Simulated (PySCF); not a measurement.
# ClH2Sb (SbH2Cl): levels of theory compared

Wanted: a comparison of 6 runs (RPA/STO-3G, RPA@PBE/STO-3G, MP2/STO-3G, BCCD(T)/STO-3G, CCSDT(Q)/STO-3G, FCI/STO-3G) of ClH2Sb (SbH2Cl). Input form: a Python script.

The results are computed with PySCF 2.14.0.

**1. The system as given**

ClH2Sb: 4 atoms, total charge 0, spin state singlet. SMILES: `[H][Sb]([H])[Cl]`. The shape comes from GFN2-xTB, which is rough for such elements, and wasn't checked as a minimum.

Bond lengths: Sb1–Cl4 2.339 Å, Sb1–H2 1.703 Å, Sb1–H3 1.703 Å. Angles: H2–Sb1–Cl4 92.2°, H3–Sb1–Cl4 92.3°, H2–Sb1–H3 87.7°.

**2. A single-point energy at RPA/STO-3G (run 1)**

run.py reads:

```python
from pyscf import gto, scf
from pyscf.gw.rpa import RPA

mol = gto.Mole()
mol.atom = '''
Sb   0.057890   0.113810   0.814180
H    1.451710   0.120940  -0.163880
H   -0.570030   1.338380  -0.188270
Cl  -0.939570  -1.573130  -0.462030
'''
mol.basis = 'sto-3g'
mol.verbose = 3
mol.max_memory = 1860
mol.build()

myscf = scf.RHF(mol)
myscf.conv_tol = 1e-10
myscf.kernel()
if not myscf.converged:
    myscf = myscf.newton().run(myscf.mo_coeff, myscf.mo_occ)

rpa = RPA(myscf, frozen=23)
rpa.kernel()
e_exx = myscf.e_tot
energy = e_exx + rpa.e_corr
print('E = %.10f Eh' % energy)
```

Run with:

```console
$ OMP_NUM_THREADS=1 python run.py
```

The log of the run:

```text
converged SCF energy = -6707.13959481062

WARN: Even tempered Gaussians are generated as DF auxbasis for  Sb

E(RPA) = -6707.00283817758  E_corr = -0.0563669550348856  E_hf = -6706.94647122255
E = -6707.1959617657 Eh
```

Run time: 1.2 s. Hardware: 1 thread of Intel Xeon Platinum 8375C at 2.90GHz (Ice Lake), shared host; peak memory 0.13 GiB.

**3. A single-point energy at RPA@PBE/STO-3G (run 2)**

run.py reads:

```python
# SbH2Cl
from pyscf import gto, dft
from pyscf.gw.rpa import RPA

mol = gto.M(
    atom='''
Sb     0.109396     0.215070     1.538577
H      2.743334     0.228543    -0.309688
H     -1.077201     2.529172    -0.355779
Cl    -1.775530    -2.972785    -0.873110
''',
    unit='bohr',
    basis='sto-3g',
    verbose=4,
    max_memory=1860,
)

mf = dft.RKS(mol, xc='pbe')
mf.grids.level = 5
mf.conv_tol = 1e-10
mf.kernel()
if not mf.converged:
    mf = mf.newton().run(mf.mo_coeff, mf.mo_occ)

rpa = RPA(mf, frozen=23)
rpa.kernel()
e_exx = mf.to_hf().energy_tot(mf.make_rdm1())
e_final = e_exx + rpa.e_corr
print('E = %.10f Eh' % e_final)
```

Run with:

```console
$ OMP_NUM_THREADS=1 python run.py
```

The log of the run:

```text
PySCF version 2.14.0

[... 71 lines left out ...]
converged SCF energy = -6709.01918097568
[... 10 lines left out ...]
WARN: Even tempered Gaussians are generated as DF auxbasis for  Sb
[... 11 lines left out ...]
E = -6707.2275160381 Eh
```

Wall time 4.5 s (1 thread of Intel Xeon Platinum 8375C at 2.90GHz (Ice Lake), shared host); peak memory 0.27 GiB.

Runs 3 to 5 aren't shown in full; the table further down has their settings and results.

**4. A single-point energy at FCI/STO-3G (run 6)**

calc.py reads:

```python
from pyscf import gto, scf, mcscf
from pyscf import fci

system = gto.M(
    atom='''
Sb   0.057890   0.113810   0.814180
H    1.451710   0.120940  -0.163880
H   -0.570030   1.338380  -0.188270
Cl  -0.939570  -1.573130  -0.462030
''',
    verbose=3,
    basis='sto-3g',
    charge=0,
    max_memory=1860,
)

myscf = scf.RHF(system)
myscf.conv_tol = 1e-10
myscf.kernel()
if not myscf.converged:
    myscf = myscf.newton().run(myscf.mo_coeff, myscf.mo_occ)

cas = mcscf.CASCI(myscf, myscf.mo_coeff.shape[-1] - 23, (system.nelec[0] - 23, system.nelec[1] - 23))  # full CI above the frozen core
cas.fcisolver = fci.direct_spin0.FCI(system)  # even spin states alone
cas.kernel()
print('<S^2> = %.4f' % cas.fcisolver.spin_square(cas.ci, cas.ncas, cas.nelecas)[0])
energy = cas.e_tot
print('Final energy', energy)
```

Run with:

```console
$ OMP_NUM_THREADS=1 python calc.py
```

The log of the run:

```text
converged SCF energy = -6707.13959481062
CASCI E = -6707.19463166163  E(CI) = -133.010228769102  S^2 = 0.0000000
<S^2> = 0.0000
Final energy -6707.194631661633
```

Wall time 2.3 s (1 thread of Intel Xeon Platinum 8375C at 2.90GHz (Ice Lake), shared host); peak memory 0.17 GiB.

**5. Overview of the runs**

| run | level | integration grid | energy (Eh) | dipole moment (D) of the reference | HOMO energy (eV) | LUMO energy (eV) | wall time |
| --- | --- | --- | --- | --- | --- | --- | --- |
| 1 | RPA/STO-3G | – | -6707.195962 | 3.00 | -7.68 | 5.79 | 1.2 s |
| 2 | RPA@PBE/STO-3G | 5 | -6707.227516 | 2.47 | -4.06 | 0.66 | 4.5 s |
| 3 | MP2/STO-3G | – | -6707.176193 | 3.00 | -7.68 | 5.79 | 0.78 s |
| 4 | BCCD(T)/STO-3G | – | -6707.194499 | – | – | – | 1.4 s |
| 5 | CCSDT(Q)/STO-3G | – | -6707.194631 | 3.00 | -7.68 | 5.79 | 6.6 s |
| 6 | FCI/STO-3G | – | -6707.194632 | 3.00 | -7.68 | 5.79 | 2.3 s |

**6. Results**

| quantity | value |
| --- | --- |
| run 6: total energy | -6707.19463 Eh |
| run 6: dipole moment (Hartree–Fock density) | 3.00 D |
| run 6: HOMO energy (Hartree–Fock orbitals) | -7.68 eV |
| run 6: LUMO energy (Hartree–Fock orbitals) | 5.79 eV |
| run 6: HOMO–LUMO gap (Hartree–Fock orbitals) | 13.47 eV |
| run 6: correlation energy (23 core orbitals frozen) | -55.0 mEh |

What this shows: Against full CI in this basis: MP2 +18.4 mEh; BCCD(T) +0.1 mEh; CCSDT(Q) +0.0 mEh. All runs together took 17 s, the longest 6.6 s.
